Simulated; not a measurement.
**GaH2Cl (SMILES [H][Ga]([H])[Cl]) at MP2/STO-3G**

Aim: the energy change on altering one bond length of GaH2Cl at MP2/STO-3G, from 2 runs. 

The results are computed with an electronic-structure code.

77 further runs of the same task are left out: 31 that didn't finish, 46 set aside as unsound or not needed.

### Step 1. The molecule

GaH2Cl has 4 atoms, charge 0, and is taken as a singlet. As SMILES, `[H][Ga]([H])[Cl]`. The shape comes from GFN2-xTB, which is rough for such elements, and wasn't checked as a minimum.

Bond lengths: Ga1–Cl4 2.069 Å, Ga1–H2 1.564 Å, Ga1–H3 1.564 Å. Angles: H2–Ga1–Cl4 121.1°, H3–Ga1–Cl4 121.1°, H2–Ga1–H3 117.7°.

### Step 2. The energy at MP2/STO-3G

Contents of in.yaml:

```yaml
crystal:
  periodic: [false, false, false]
  atoms:
    - symbol: Ga
      position_ang: [0.057870, 0.096670, -0.000620]
    - symbol: H
      position_ang: [1.622030, 0.103190, 0.012100]
    - symbol: H
      position_ang: [-0.675260, 1.478330, -0.019590]
    - symbol: Cl
      position_ang: [-1.004640, -1.678190, 0.008110]
basis:
  gaussian:
    orbitals: STO-3G
correlation:
  method: mp2
  frozen_orbitals: {Cl: 5, Ga: 9, H: 0}
accuracy: high
```

The run is started by

```
$ dft run in.yaml --threads 1 --pin off --max-ram 2610MiB --events-out events.jsonl --progress --plain --runs-dir runs
```

Standard output:

```text
Warning: RAYON_NUM_THREADS=1 ignored (pool sized by the plan → 1); use --threads N
Functional definition: HF
  name "HF"
  exchange = exact_x
  correlation = 0
433 factors; integrals over basis functions are off by at most 4.9e-8 eV
mean field evaluation 1: about -64127.2148 eV, gradient 1.2e1 eV
mean field evaluation 2: about -64127.2383 eV, gradient 1.2e1 eV
mean field evaluation 4: about -64128.1669 eV, gradient 9.6e-1 eV
mean field evaluation 8: about -64128.1775 eV, gradient 1.2e-2 eV
mean field -64128.17752207 eV, -2356.6670562962 hartree, gradient 1.5e-8 eV, S^2 0.000000; 0 other end points of the search recorded, 0 dependent functions left out
14 core orbitals not correlated: weight in the atoms' cores, before any rotation towards them, 1.000 or more for the frozen orbitals, at most 0.000 for the correlated occupied ones
reference -64128.17752207 eV, -2356.6670562962 hartree; 11, 11 occupied and 4, 4 virtual orbitals, 433 factors
second order -1.31178859 eV of doubles, -0.00000000 eV of singles
Total energy: -64129.48931066 eV, -2356.7152636377 hartree
```

It took 0.12 s on 1 thread of AMD EPYC 9R45 (Zen 5), shared host.

### Step 3. The distorted shape at the same level

Contents of molecule.yaml:

```yaml
crystal:
  periodic: [false, false, false]
  atoms:
    - symbol: Ga
      position_ang: [-0.333188, 0.095040, -0.003800]
    - symbol: H
      position_ang: [1.622030, 0.103190, 0.012100]
    - symbol: H
      position_ang: [-1.066318, 1.476700, -0.022770]
    - symbol: Cl
      position_ang: [-1.395698, -1.679820, 0.004930]
basis:
  gaussian: {orbitals: STO-3G}
correlation: {method: mp2, frozen_orbitals: {Cl: 5, Ga: 9, H: 0}}
accuracy: high
```

The run is started by

```
$ dft run molecule.yaml --threads 1 --pin off --max-ram 2610MiB --events-out events.jsonl --progress --plain --runs-dir runs
```

Standard output:

```text
Warning: RAYON_NUM_THREADS=1 ignored (pool sized by the plan → 1); use --threads N
Functional definition: HF
  name "HF"
  exchange = exact_x
  correlation = 0
430 factors; integrals over basis functions are off by at most 3.5e-8 eV
mean field evaluation 1: about -64125.5048 eV, gradient 1.3e1 eV
mean field evaluation 2: about -64125.5232 eV, gradient 1.3e1 eV
mean field evaluation 4: about -64126.6123 eV, gradient 1.2e0 eV
mean field evaluation 8: about -64126.6294 eV, gradient 3.2e-3 eV
mean field -64126.62866891 eV, -2356.6101369925 hartree, gradient 4.2e-8 eV, S^2 0.000000; 0 other end points of the search recorded, 0 dependent functions left out
14 core orbitals not correlated: weight in the atoms' cores, before any rotation towards them, 1.000 or more for the frozen orbitals, at most 0.000 for the correlated occupied ones
reference -64126.62866891 eV, -2356.6101369925 hartree; 11, 11 occupied and 4, 4 virtual orbitals, 430 factors
second order -1.45770964 eV of doubles, -0.00000000 eV of singles
Total energy: -64128.08637855 eV, -2356.6637068335 hartree
```

Run time: 0.12 s. Hardware: 1 thread of AMD EPYC 9R45 (Zen 5), shared host.

### Step 4. Outcome

Level: MP2/STO-3G, 14 core orbitals frozen.

| quantity | value |
| --- | --- |
| first shape: total energy | -2356.71526 Eh |
| first shape: correlation energy (14 core orbitals frozen) | -48.2 mEh |
| distorted shape: total energy | -2356.66371 Eh |
| distorted shape: correlation energy (14 core orbitals frozen) | -53.6 mEh |
| energy change with the Ga1–H2 bond stretched from 1.564 to 1.955 Å | 1.403 eV |

**Reading.** With the Ga1–H2 bond stretched from 1.564 to 1.955 Å the energy rises by 1.40 eV (135 kJ/mol). The first shape isn't relaxed at this level, so the change isn't measured from a minimum. The minimal basis adds a large error of its own.
